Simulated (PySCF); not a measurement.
# C3H7I (Isopropyl Iodide): the cost of one run

Programs: PySCF 2.14.0, with routines of our own; each step states its level. All values are computed. Atoms count from 0.

## 1. The starting structure

11 atoms, charge 0, multiplicity 1; geometry from: GFN2-xTB.

## 2. Geometry optimisation at PBE0-D3(BJ)/def2-SVP

Job settings and geometry (Å):

```
{"job": {"xc": "PBE0", "basis": "def2-SVP", "d3": "d3bj", "grid": 1, "maxiter": 30, "shake": 0.01, "kind": "geom"}, "charge": 0, "multiplicity": 1}
C     -1.274010    -0.008400     0.028690
C      0.124360     0.500200     0.183590
C      1.125790    -0.605960    -0.004580
I      0.559560     2.104060    -1.263360
H     -1.446900    -0.433430    -0.968540
H     -2.011280     0.834230     0.146980
H     -1.492990    -0.742670     0.780070
H      0.275240     0.992420     1.149990
H      0.974870    -1.369700     0.774920
H      2.159880    -0.234890     0.128270
H      1.043590    -1.061700    -0.971700
```

Launch:

```bash
OMP_NUM_THREADS=1 python heavy_run.py task.json out
```

This one command runs all jobs of the session in turn.

**Question.** How long does this first job take on 1 thread of AMD EPYC 7B13, shared host, and how much memory does it need?

About 19 s, with a peak of 0.44 GiB.
